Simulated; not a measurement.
# K3Hg: a trial structure relaxed, part 3 of 3

Where does K3Hg go from the start given, anti-AlF3 type (R-3c, No. 167)?

DFT PBE, scalar-relativistic, plane waves, PAW. Earlier steps stand in the parts before.

### Step 4. Relaxing cell and atoms

File input.yaml:

```yaml
crystal:
  lattice:
    - [4.2409635288, 2.448521435, 7.7637941426]
    - [-4.2409635288, 2.448521435, 7.7637941426]
    - [0.0, -4.89704287, 7.7637941426]
  atoms:
    - { symbol: K, position: [0.5680720816, 0.9319279184, 0.25] }
    - { symbol: K, position: [0.25, 0.5680720816, 0.9319279184] }
    - { symbol: K, position: [0.9319279184, 0.25, 0.5680720816] }
    - { symbol: K, position: [0.4319279184, 0.0680720816, 0.75] }
    - { symbol: K, position: [0.75, 0.4319279184, 0.0680720816] }
    - { symbol: K, position: [0.0680720816, 0.75, 0.4319279184] }
    - { symbol: Hg, position: [0.0, 0.0, 0.0] }
    - { symbol: Hg, position: [0.5, 0.5, 0.5] }
basis:
  ecutwfc: 420
kpoints:
  mp_grid: { grid: [6, 6, 6] }
hamiltonian:
  xc: pbe
scf:
  occupations: { method: gaussian, width: 0.1 }
output:
  forces: true
  stress: true
  eigenvalues: true
relax:
  adjacent_minimum: "off"
  f_tol: 0.01
  max_steps: 80
  cell: { stress_tol: 0.05 }
```

Run with:

```bash
dft run input.yaml --threads 1 --pin off --max-ram 2560MiB --backend cpu --events-out ev --progress --plain --runs-dir out
```

Standard output:

```text
Warning: RAYON_NUM_THREADS=1 ignored (pool sized by the plan → 1); use --threads N
Engine: dft, x86_64-unknown-linux-gnu
Pseudopotentials: kind: paw
Pseudopotential: K, paw, valence charge 9, recommended cutoff 420 eV (normal), K.paw
Pseudopotential: Hg, paw, valence charge 20, recommended cutoff 420 eV (normal), Hg.paw
Functional definition: PBE
  parameter kappa = 0.804
  parameter beta = 0.06672455060314922
  exchange = pbe_x(kappa = kappa, mu = beta*pi^2/3)
  correlation = pbe_c(beta = beta)
Crystal: 8 atoms, lattice volume = 483.720 Å³
Basis set: ecut = 420 eV, 9475 PW (Γ), exchange–correlation on 128×128×128 points (8 copies of the dense FFT grid, shifted against one another)
Bands: 57, of which v1, the nominal top of the filled ones, is band 47 counted from 1 (46 counted from 0)
Symmetry: 12 space group operations
Space group: R-3c (ITA 167), of the structure as read, at distance tolerance 7.8e-5 Å
k-points: 32 of 216
Non-local potential: K, projectors of the file, l = 0: 3, l = 1: 2, l = 2: 2
Non-local potential: Hg, projectors of the file, l = 0: 3, l = 1: 2, l = 2: 2, l = 3: 1
PAW form: soft (Blöchl's): semilocal exchange-correlation on the pseudo side does not see the compensation charge
PAW one-centre angular grid: K, 110 points (default); XC on 64 Gauss nodes
PAW one-centre angular grid: Hg, 590 points (default); XC on 64 Gauss nodes
Initial density: superposition of atomic densities (neutral atoms: chi_scale 0, normalization atom), corrected by the library's trained network
Initial wavefunctions: pseudopotential atomic-orbital guess
Functional: x = pbe(κ = 0.804, μ = 0.2195149727645171), c = pbe(β = 0.06672455060314922)
SCF iter   1: F=—  HF=-36854.347819 eV  |F-HF|=—  |Δ(HF+E_count)|=         —  Δρ=8.59e-4  dr2=5.74e-3  ethr=1.77e-3  ⟨swp⟩=12.3  Hψ=8556  notcnv=0
preconditioner: auto → Kerker (q_TF=auto, 2.076 Å⁻¹)  [metal: Δε(μ)=0.018 eV  Ē_g=7.007 eV  σ=0.100 eV  W_gap=0.10  n_scr=70 (ndim 8)  ℏωp=9.2 eV  f_vac=0.000  D(μ)=6.12/eV (n_scr^D=26)]
SCF iter   2: F=—  HF=-36854.353632 eV  |F-HF|=—  |Δ(HF+E_count)|=   5.81e-3  Δρ=6.12e-4  dr2=4.77e-3  ethr=6.10e-6  ⟨swp⟩=3.3  Hψ=3823  notcnv=0
SCF iter   3: F=—  HF=-36854.353802 eV  |F-HF|=—  |Δ(HF+E_count)|=   1.70e-4  Δρ=3.35e-4  dr2=1.96e-3  ethr=5.08e-6  ⟨swp⟩=2.0  Hψ=1813  notcnv=0
SCF iter   4: F=—  HF=-36854.353940 eV  |F-HF|=—  |Δ(HF+E_count)|=   1.38e-4  Δρ=1.26e-4  dr2=1.80e-4  ethr=2.09e-6  ⟨swp⟩=2.0  Hψ=1934  notcnv=0
SCF iter   5: F=—  HF=-36854.353951 eV  |F-HF|=—  |Δ(HF+E_count)|=   1.08e-5  Δρ=6.33e-5  dr2=5.40e-5  ethr=1.92e-7  ⟨swp⟩=2.0  Hψ=3166  notcnv=0
SCF iter   6: F=—  HF=-36854.354328 eV  |F-HF|=—  |Δ(HF+E_count)|=   3.77e-4  Δρ=2.05e-5  dr2=7.45e-6  ethr=5.74e-8  ⟨swp⟩=3.0  Hψ=3224  notcnv=0
SCF iter   7: F=—  HF=-36854.354328 eV  |F-HF|=—  |Δ(HF+E_count)|=   4.22e-7  Δρ=8.63e-6  dr2=1.23e-6  ethr=7.92e-9  ⟨swp⟩=2.0  Hψ=2788  notcnv=0
SCF iter   8: F=—  HF=-36854.354329 eV  |F-HF|=—  |Δ(HF+E_count)|=   2.20e-7  Δρ=5.36e-6  dr2=5.88e-7  ethr=1.30e-9  ⟨swp⟩=2.0  Hψ=1824  notcnv=0
SCF iter   9: F=—  HF=-36854.354329 eV  |F-HF|=—  |Δ(HF+E_count)|=   1.58e-8  Δρ=2.80e-6  dr2=2.30e-7  ethr=6.25e-10  ⟨swp⟩=2.0  Hψ=1826  notcnv=0
SCF iter  10: F=-36854.354329 eV  HF=-36854.354329 eV  |F-HF|=1.10e-9  |Δ(HF+E_count)|=   5.35e-8  Δρ=1.08e-6  dr2=1.67e-8  ethr=1.06e-10  ⟨swp⟩=11.3  Hψ=7060  notcnv=0
SCF 1 converged in 10 iterations: F = -36854.354329 eV  dr2 = 1.67e-8
relax step   1: F+E_penalty+E_count = -36854.35432854 eV  Δ(F+E_penalty+E_count) = +0.000e0 eV  max|allowed force component| = 1.391e-2 eV/Å  Δτ_max = 0.0000 Å  P = +0.065 GPa  Ω = 483.720 Å³  (10 SCF iters, dr2 threshold 1.00e-7 eV, accepted)
Crystal: 8 atoms, lattice volume = 484.220 Å³
Basis set: ecut = 420 eV, 9447 PW (Γ), exchange–correlation on 128×128×128 points (8 copies of the dense FFT grid, shifted against one another)
Initial density: handed on by an earlier stage of this run
Initial wavefunctions: those handed on with the density
iter 1 solved again at ethr=3.48e-7 eV; its pass at ethr=3.10e-3 eV (dr2=3.27e-4 eV) is discarded
SCF iter   1: F=—  HF=-36854.355001 eV  |F-HF|=—  |Δ(HF+E_count)|=         —  Δρ=1.64e-4  dr2=1.92e-4  ethr=3.48e-7  ⟨swp⟩=3.0  Hψ=7880  notcnv=0
preconditioner: auto → Kerker (q_TF=auto, 2.076 Å⁻¹)  [metal: Δε(μ)=0.018 eV  Ē_g=6.973 eV  σ=0.100 eV  W_gap=0.10  n_scr=70 (ndim 8)  ℏωp=9.2 eV  f_vac=0.000  D(μ)=6.12/eV (n_scr^D=26)]
SCF iter   2: F=—  HF=-36854.354953 eV  |F-HF|=—  |Δ(HF+E_count)|=   4.80e-5  Δρ=6.83e-5  dr2=4.93e-5  ethr=2.04e-7  ⟨swp⟩=2.0  Hψ=2513  notcnv=0
SCF iter   3: F=—  HF=-36854.354940 eV  |F-HF|=—  |Δ(HF+E_count)|=   1.23e-5  Δρ=1.98e-5  dr2=6.79e-6  ethr=5.25e-8  ⟨swp⟩=2.0  Hψ=2866  notcnv=0
SCF iter   4: F=—  HF=-36854.355287 eV  |F-HF|=—  |Δ(HF+E_count)|=   3.46e-4  Δρ=9.73e-6  dr2=1.25e-6  ethr=7.22e-9  ⟨swp⟩=3.0  Hψ=2986  notcnv=0
SCF iter   5: F=—  HF=-36854.355286 eV  |F-HF|=—  |Δ(HF+E_count)|=   2.16e-7  Δρ=3.65e-6  dr2=2.13e-7  ethr=1.33e-9  ⟨swp⟩=2.0  Hψ=2300  notcnv=0
SCF iter   6: F=-36854.355286 eV  HF=-36854.355286 eV  |F-HF|=4.55e-9  |Δ(HF+E_count)|=   1.49e-9  Δρ=1.40e-6  dr2=1.72e-8  ethr=3.22e-11  ⟨swp⟩=3.5  Hψ=6701  notcnv=0
SCF 2 converged in 6 iterations: F = -36854.355286 eV  dr2 = 1.72e-8
relax step   2: F+E_penalty+E_count = -36854.35528644 eV  Δ(F+E_penalty+E_count) = -9.579e-4 eV  max|allowed force component| = 8.965e-3 eV/Å  Δτ_max = 0.0058 Å  P = +0.054 GPa  Ω = 484.220 Å³  energy of the carried Pulay correction = -1.759e-5 eV  (6 SCF iters, dr2 threshold 3.03e-8 eV, accepted)
Crystal: 8 atoms, lattice volume = 488.353 Å³
Basis set: ecut = 420 eV, 9537 PW (Γ), exchange–correlation on 128×128×128 points (8 copies of the dense FFT grid, shifted against one another)
iter 1 solved again at ethr=1.66e-6 eV; its pass at ethr=3.10e-3 eV (dr2=1.56e-3 eV) is discarded
SCF iter   1: F=—  HF=-36854.357482 eV  |F-HF|=—  |Δ(HF+E_count)|=         —  Δρ=4.54e-4  dr2=1.59e-3  ethr=1.66e-6  ⟨swp⟩=2.8  Hψ=9069  notcnv=0
preconditioner: auto → Kerker (q_TF=auto, 2.073 Å⁻¹)  [metal: Δε(μ)=0.047 eV  Ē_g=6.968 eV  σ=0.100 eV  W_gap=0.25  n_scr=70 (ndim 8)  ℏωp=9.2 eV  f_vac=0.000  D(μ)=6.23/eV (n_scr^D=26)]
SCF iter   2: F=—  HF=-36854.357051 eV  |F-HF|=—  |Δ(HF+E_count)|=   4.32e-4  Δρ=2.18e-4  dr2=4.21e-4  ethr=1.66e-6  ⟨swp⟩=2.0  Hψ=2207  notcnv=0
SCF iter   3: F=—  HF=-36854.356907 eV  |F-HF|=—  |Δ(HF+E_count)|=   1.44e-4  Δρ=5.71e-5  dr2=3.85e-5  ethr=4.48e-7  ⟨swp⟩=3.0  Hψ=3263  notcnv=0
SCF iter   4: F=—  HF=-36854.356890 eV  |F-HF|=—  |Δ(HF+E_count)|=   1.67e-5  Δρ=2.11e-5  dr2=6.05e-6  ethr=4.09e-8  ⟨swp⟩=2.0  Hψ=2309  notcnv=0
SCF iter   5: F=—  HF=-36854.357255 eV  |F-HF|=—  |Δ(HF+E_count)|=   3.65e-4  Δρ=9.50e-6  dr2=1.50e-6  ethr=6.44e-9  ⟨swp⟩=3.0  Hψ=3355  notcnv=0
SCF iter   6: F=—  HF=-36854.357255 eV  |F-HF|=—  |Δ(HF+E_count)|=   9.10e-8  Δρ=3.38e-6  dr2=3.00e-7  ethr=1.60e-9  ⟨swp⟩=2.0  Hψ=1984  notcnv=0
SCF iter   7: F=—  HF=-36854.357255 eV  |F-HF|=—  |Δ(HF+E_count)|=   2.79e-8  Δρ=1.52e-6  dr2=2.48e-8  ethr=3.20e-10  ⟨swp⟩=3.0  Hψ=2939  notcnv=0
SCF iter   8: F=-36854.357255 eV  HF=-36854.357255 eV  |F-HF|=2.18e-10  |Δ(HF+E_count)|=  1.38e-10  Δρ=4.09e-7  dr2=1.66e-9  ethr=2.33e-11  ⟨swp⟩=5.4  Hψ=5666  notcnv=0
SCF 3 converged in 8 iterations: F = -36854.357255 eV  dr2 = 1.66e-9
relax step   3: F+E_penalty+E_count = -36854.35725494 eV  Δ(F+E_penalty+E_count) = -1.969e-3 eV  max|allowed force component| = 4.685e-3 eV/Å  Δτ_max = 0.0103 Å  P = +0.000 GPa  Ω = 488.353 Å³  energy of the carried Pulay correction = -1.623e-4 eV  (8 SCF iters, dr2 threshold 2.19e-8 eV, accepted)
[... 14 lines left out ...]
relax step   4: F+E_penalty+E_count = -36854.35753658 eV  Δ(F+E_penalty+E_count) = -2.816e-4 eV  max|allowed force component| = 2.892e-3 eV/Å  Δτ_max = 0.0064 Å  P = -0.013 GPa  Ω = 490.213 Å³  energy of the carried Pulay correction = -2.270e-4 eV  (9 SCF iters, accepted)
[... 14 lines left out ...]
relax step   5: F+E_penalty+E_count = -36854.35767329 eV  Δ(F+E_penalty+E_count) = -1.367e-4 eV  max|allowed force component| = 9.992e-4 eV/Å  Δτ_max = 0.0044 Å  P = -0.013 GPa  Ω = 490.670 Å³  energy of the carried Pulay correction = -2.428e-4 eV  (9 SCF iters, accepted)
Initial wavefunctions: pseudopotential atomic-orbital guess (no wavefunctions were taken with the density)
iter 1 solved again at ethr=8.36e-6 eV; its pass at ethr=3.10e-3 eV (dr2=7.86e-3 eV) is discarded
SCF iter   1: F=—  HF=-36854.356546 eV  |F-HF|=—  |Δ(HF+E_count)|=         —  Δρ=7.62e-5  dr2=8.89e-7  ethr=8.36e-6  ⟨swp⟩=2.7  Hψ=11190  notcnv=0
eigensolver tolerance schedule: the retry pair's looser diagonalisation over-reported the residual by 8837.76 of it (diagonalisation noise at an unbounded share of the residual, at the tolerance the schedule requests for it); recorded, not acted on — ethr = c·dr2/N_el stays at c = 1.0e-1
preconditioner: auto → Kerker (q_TF=auto, 2.071 Å⁻¹)  [metal: Δε(μ)=0.042 eV  Ē_g=6.945 eV  σ=0.100 eV  W_gap=0.23  n_scr=70 (ndim 8)  ℏωp=9.2 eV  f_vac=0.000  D(μ)=6.27/eV (n_scr^D=26)]
SCF iter   2: F=—  HF=-36854.357659 eV  |F-HF|=—  |Δ(HF+E_count)|=   1.11e-3  Δρ=3.84e-5  dr2=2.12e-7  ethr=9.46e-10  ⟨swp⟩=3.5  Hψ=4443  notcnv=0
SCF iter   3: F=—  HF=-36854.357891 eV  |F-HF|=—  |Δ(HF+E_count)|=   2.32e-4  Δρ=3.47e-6  dr2=5.55e-9  ethr=2.26e-10  ⟨swp⟩=2.0  Hψ=2899  notcnv=0
SCF iter   4: F=—  HF=-36854.357893 eV  |F-HF|=—  |Δ(HF+E_count)|=   1.66e-6  Δρ=4.49e-7  dr2=9.07e-10  ethr=5.91e-12  ⟨swp⟩=2.0  Hψ=2885  notcnv=0
SCF iter   5: F=—  HF=-36854.357893 eV  |F-HF|=—  |Δ(HF+E_count)|=   2.50e-9  Δρ=9.70e-8  dr2=1.63e-10  ethr=1.00e-12  ⟨swp⟩=2.0  Hψ=2879  notcnv=0
SCF iter   6: F=-36854.357893 eV  HF=-36854.357893 eV  |F-HF|=7.28e-12  |Δ(HF+E_count)|=  5.09e-11  Δρ=8.30e-8  dr2=3.77e-11  ethr=1.00e-12  ⟨swp⟩=7.9  Hψ=6626  notcnv=0
SCF 6 converged in 6 iterations: F = -36854.357893 eV  dr2 = 3.77e-11
relax step   6: F+E_penalty+E_count = -36854.35789286 eV  Δ(F+E_penalty+E_count) = -2.196e-4 eV  max|allowed force component| = 1.003e-3 eV/Å  Δτ_max = 0.0000 Å  P = -0.014 GPa  Ω = 490.670 Å³  stress off target by 1.64e-2 GPa  SCF on the basis re-selected at this cell (its energy is not comparable with the rows above)  (6 SCF iters)
basis re-selected at this cell: Δ(F+E_penalty+E_count) = -2.196e-4 eV, ΔP = -0.000 GPa vs the last step (what re-selecting the basis moved, of the pressure what is left beyond the Pulay correction that the steps carried, after the strain that the cell walked since its last selection, with what the two solves' SCF thresholds leave and, on support functions, any second-order correction that the steps lacked; it is no measure of the basis error at this ecutwfc). This SCF's stress stands 1.64e-2 GPa from its target on what of the cell is left free (relax.cell.stress_tol is 5.00e-2 GPa) and its largest allowed force component is 1.00e-3 eV/Å (relax.f_tol is 1.00e-2 eV/Å): within both
SCF converged after 6 iterations
Free energy (F): -36854.357893 eV
Harris-Foulkes:  -36854.357893 eV  (|F-HF|=7.28e-12)
Internal energy: -36854.326554 eV  (E = F + TS)
E sigma→0 (E₀):  -36854.342223 eV
Entropy (-TS):   -0.031339 eV (-3.917 meV/atom)
Fermi energy:    2.871658 eV
--- Per-component energies (eV) ---
  E_band       = -2061.050702
  E_kinetic    = 2725.498816
  E_local      = -13807.865912  (includes V_loc(G=0)·N_el)
  E_nonlocal   = 220.811134
  E_hartree    = 5683.144299
  E_xc         = -1245.199111
  E_vxc        = -1504.795863  (∫ρ·V_xc dr)
  E_paw        = -24581.440840  (= ΣΔE_a)
  E_vpaw       = -1060.989514  (= ΣTr[D̂ρ^β])
  E_aug_tail   = 0.001832  (compensation charges beyond the density's cutoff)
  E_ewald      = -5849.276771
  E_smearing   = -0.031339  (= −TS)
  E_closure    = -0.000000  (closes the sum)
  Σ components = -36854.357893   (vs F -36854.357893, Δ=0.00e0)
--- Forces (eV/Å), atoms counted from 1 ---
  atom   1  K      0.00100276    -0.00000000     0.00000000
  atom   2  K     -0.00050138     0.00086841     0.00000000
  atom   3  K     -0.00050138    -0.00086841     0.00000000
  atom   4  K     -0.00100276     0.00000000    -0.00000000
  atom   5  K      0.00050138    -0.00086841    -0.00000000
  atom   6  K      0.00050138     0.00086841    -0.00000000
  atom   7  Hg    -0.00000000     0.00000000    -0.00000000
  atom   8  Hg    -0.00000000     0.00000000    -0.00000000
  max |Σ_I F_I| component: 1.28e-17 eV/Å
--- Stress (GPa, compression-positive) ---
       -0.016354       0.000000      -0.000000
        0.000000      -0.016354      -0.000000
       -0.000000      -0.000000      -0.007876
  P = ⅓ Tr σ = -0.0135 GPa (-0.135 kbar)
--- Band table (eV; the first three rows and the last of 32) ---
  k-point 0: bands = ["-112.5518", "-112.5518", "-60.9869", "-60.9869", "-60.9869", "-60.9869", "-60.9841", "-60.9841", "-29.0067", "-29.0043", "-29.0037", "-29.0037", "-29.0034", "-29.0034", "-12.5254", "-12.5206", "-12.5161", "-12.5161", "-12.5158", "-12.5079", "-12.5079", "-12.4991", "-12.4892", "-12.4881", "-12.4881", "-12.4873", "-12.4873", "-12.4777", "-12.4777", "-12.4723", "-12.4723", "-12.4715", "-4.4337", "-4.4337", "-4.4094", "-4.4094", "-4.3884", "-4.3884", "-4.3844", "-4.3844", "-4.3830", "-4.3825", "-1.9879", "-1.5586", "2.2972", "2.5888", "3.0728", "3.0728", "3.5649", "3.5649", "3.7229", "3.7506", "3.8695", "4.1396", "4.1396", "4.9548", "4.9548"]
  k-point 1: bands = ["-112.5518", "-112.5518", "-60.9869", "-60.9869", "-60.9869", "-60.9869", "-60.9841", "-60.9841", "-29.0065", "-29.0043", "-29.0038", "-29.0037", "-29.0034", "-29.0034", "-12.5236", "-12.5233", "-12.5194", "-12.5163", "-12.5124", "-12.5089", "-12.5026", "-12.4939", "-12.4914", "-12.4890", "-12.4877", "-12.4870", "-12.4870", "-12.4788", "-12.4783", "-12.4759", "-12.4729", "-12.4722", "-4.4321", "-4.4320", "-4.4109", "-4.4109", "-4.3883", "-4.3883", "-4.3849", "-4.3849", "-4.3829", "-4.3826", "-1.9543", "-1.5827", "2.1940", "2.6465", "2.8312", "3.0308", "3.4346", "3.5554", "3.6878", "3.8597", "3.8860", "4.3151", "4.6515", "5.0142", "5.1509"]
  k-point 2: bands = ["-112.5518", "-112.5518", "-60.9869", "-60.9869", "-60.9869", "-60.9869", "-60.9841", "-60.9841", "-29.0059", "-29.0045", "-29.0038", "-29.0037", "-29.0036", "-29.0035", "-12.5252", "-12.5234", "-12.5188", "-12.5155", "-12.5111", "-12.5018", "-12.4969", "-12.4953", "-12.4935", "-12.4892", "-12.4870", "-12.4868", "-12.4862", "-12.4850", "-12.4797", "-12.4774", "-12.4744", "-12.4737", "-4.4276", "-4.4273", "-4.4152", "-4.4152", "-4.3878", "-4.3878", "-4.3859", "-4.3859", "-4.3829", "-4.3827", "-1.8660", "-1.6517", "2.0847", "2.4201", "2.7942", "2.9795", "3.2070", "3.2753", "3.8099", "4.2467", "4.3841", "4.6375", "4.9334", "5.2428", "5.3479"]
  k-point 31: bands = ["-112.5518", "-112.5518", "-60.9869", "-60.9869", "-60.9869", "-60.9869", "-60.9841", "-60.9841", "-29.0055", "-29.0055", "-29.0035", "-29.0035", "-29.0035", "-29.0035", "-12.5203", "-12.5203", "-12.5084", "-12.5084", "-12.5084", "-12.5084", "-12.5015", "-12.5015", "-12.4906", "-12.4906", "-12.4906", "-12.4906", "-12.4892", "-12.4892", "-12.4758", "-12.4758", "-12.4758", "-12.4758", "-4.4211", "-4.4211", "-4.4211", "-4.4211", "-4.3869", "-4.3869", "-4.3869", "-4.3869", "-4.3828", "-4.3828", "-1.7717", "-1.7717", "2.1753", "2.1753", "3.1727", "3.1727", "3.1727", "3.1727", "4.2323", "4.2323", "4.8350", "4.8350", "4.8350", "4.8350", "4.8623"]
--- Relaxed structure (5 steps of the walk, 5 accepted, 1 SCFs on fresh bases) ---
  F+E_penalty+E_count = -36854.35789286 eV   max|allowed force component| = 1.003e-3 eV/Å   (the final SCF, on the basis selected at the relaxed cell)
  cell:  # Å, volume = 490.6701 Å³
    - [4.220257999899595, 2.436567092291703, 7.952815920560189]
    - [-4.220257999899595, 2.436567092291703, 7.952815920560189]
    - [3.252512523756864e-33, -4.873134184583406, 7.952815920560189]
  atoms:
    - { symbol: K, position: [0.5674499698092627, 0.9325500301907375, 0.25] }
    - { symbol: K, position: [0.2499999999999999, 0.5674499698092625, 0.9325500301907373] }
    - { symbol: K, position: [0.9325500301907375, 0.25000000000000006, 0.5674499698092627] }
    - { symbol: K, position: [0.43255003019073734, 0.0674499698092626, 0.75] }
    - { symbol: K, position: [0.7500000000000001, 0.43255003019073746, 0.06744996980926271] }
    - { symbol: K, position: [0.06744996980926266, 0.75, 0.43255003019073746] }
    - { symbol: Hg, position: [-1.0647983352862055e-19, -4.219848021318942e-21, 1.1069968154993942e-19] }
    - { symbol: Hg, position: [0.5, 0.5, 0.5] }
```

Wall time 2.8 min (1 thread of Intel Xeon 6975P-C (Granite Rapids), shared host); peak memory 1.1 GiB.

The steps of the relaxation:

```csv
step,E - E(step 1) (eV/cell),largest force component (eV/Å),pressure (GPa),volume (Å³)
1,0.0000,0.0139,0.07,483.72
2,-0.0010,0.0090,0.05,484.22
3,-0.0029,0.0047,0.00,488.35
4,-0.0032,0.0029,-0.01,490.21
5,-0.0033,0.0010,-0.01,490.67
6,-0.0036,0.0010,-0.01,490.67
```

Step 1 is the start. Step 6 repeats the geometry before it on a plane-wave basis chosen anew for that cell, so its energy need not be comparable with the rows above.

Lengths and angles in the start's conventional setting:

|  | before | after | change |
| --- | --- | --- | --- |
| a (Å) | 8.482 | 8.441 | -0.5 % |
| b (Å) | 8.482 | 8.441 | -0.5 % |
| c (Å) | 23.291 | 23.858 | +2.4 % |
| volume (Å³/atom) | 60.46 | 61.33 | +1.4 % |
| shortest distance (Å) | 3.485 | 3.502 | +0.5 % |
| space group (0.01 Å) | R-3c | R-3c | same |

The run keeps the 12 symmetry operations of the start, so it could not have lowered the symmetry.

### Step 5. A run with other settings

File input.yaml:

```yaml
crystal:
  lattice:
    - [4.2202579999, 2.4365670923, 7.9528159206]
    - [-4.2202579999, 2.4365670923, 7.9528159206]
    - [0.0, -4.8731341846, 7.9528159206]
  atoms:
    - { symbol: K, position: [0.5674499698, 0.9325500302, 0.25] }
    - { symbol: K, position: [0.25, 0.5674499698, 0.9325500302] }
    - { symbol: K, position: [0.9325500302, 0.25, 0.5674499698] }
    - { symbol: K, position: [0.4325500302, 0.0674499698, 0.75] }
    - { symbol: K, position: [0.75, 0.4325500302, 0.0674499698] }
    - { symbol: K, position: [0.0674499698, 0.75, 0.4325500302] }
    - { symbol: Hg, position: [0.0, 0.0, 0.0] }
    - { symbol: Hg, position: [0.5, 0.5, 0.5] }
basis:
  ecutwfc: 420
kpoints:
  mp_grid: { grid: [1, 1, 1] }
hamiltonian:
  xc: pbe
scf:
  occupations: { method: gaussian, width: 0.1 }
  max_iter: 100
output:
  forces: true
  eigenvalues: true
  stress: true
```

Run with:

```bash
dft run input.yaml --threads 1 --pin off --max-ram 2560MiB --backend cpu --events-out ev --progress --plain --runs-dir out
```

Standard output (excerpt; [...] marks lines left out):

```text
Warning: RAYON_NUM_THREADS=1 ignored (pool sized by the plan → 1); use --threads N
[...]
[... 4 set-up lines as earlier in the session ...]
[...]
Crystal: 8 atoms, lattice volume = 490.670 Å³
[...]
  atom   4  K     -0.14385282     0.00000000    -0.00000000
  atom   5  K      0.07192641    -0.12458019     0.00000000
  atom   6  K      0.07192641     0.12458019     0.00000000
  atom   7  Hg    -0.00000000     0.00000000    -0.00000000
  atom   8  Hg    -0.00000000    -0.00000000     0.00000000
[...]
--- Stress (GPa, compression-positive) ---
        0.042460      -0.000000       0.000000
       -0.000000       0.042460      -0.000000
        0.000000      -0.000000       1.235363
  P = ⅓ Tr σ = 0.4401 GPa (4.401 kbar)
--- Band table (eV) ---
[...]
```

Run time: 2 s. Hardware: 1 thread of Intel Xeon 6975P-C (Granite Rapids), shared host; peak memory 0.56 GiB.

### Step 6. Checking the result

The program finished normally. That alone doesn't make the input a sound one.

The suspect setting: kpoints.mp_grid.grid is [1, 1, 1]. Band dispersion is ignored when only one k-point is used.

To undo it: set kpoints.mp_grid.grid to [6, 6, 6].

```csv
run,ending,energy change,pressure (GPa),gap (eV),force (eV/Å),cycles,time
step 4,converged,0,0.0,0.00,0.00,-,2.8 min
altered,converged,+238.3 meV/atom,0.4,0.00,0.14,10,2 s
```

Changing the k-point mesh moves the energy by +238.3 meV/atom, and the pressure goes from 0.0 to 0.4 GPa and the largest force goes from 0.00 to 0.14 eV/Å. The energy is not variational in the mesh, so the sign tells nothing.

### Step 7. Results

The summary covers parts 1 to 3. Changes of volume or cell count from the first structure of part 1.

Formation energies count from the elements, computed with the same settings in runs not shown here.

| quantity | value |
| --- | --- |
| cell (conventional) | a = 8.441 Å, b = 8.441 Å, c = 23.858 Å, α = 90.00°, β = 90.00°, γ = 120.00° |
| space group | R-3c (No. 167) |
| volume | 61.33 Å³/atom |
| gap on the mesh | none (metal) |
| formation energy from the elements | -0.094 eV/atom |

The space group stayed R-3c, and from the first guess the volume went from 50.52 to 61.33 Å³/atom. With -0.09 eV/atom it lies under the elements, which doesn't yet make it stable against other compounds of them. The runs treat Hg without spin-orbit coupling.
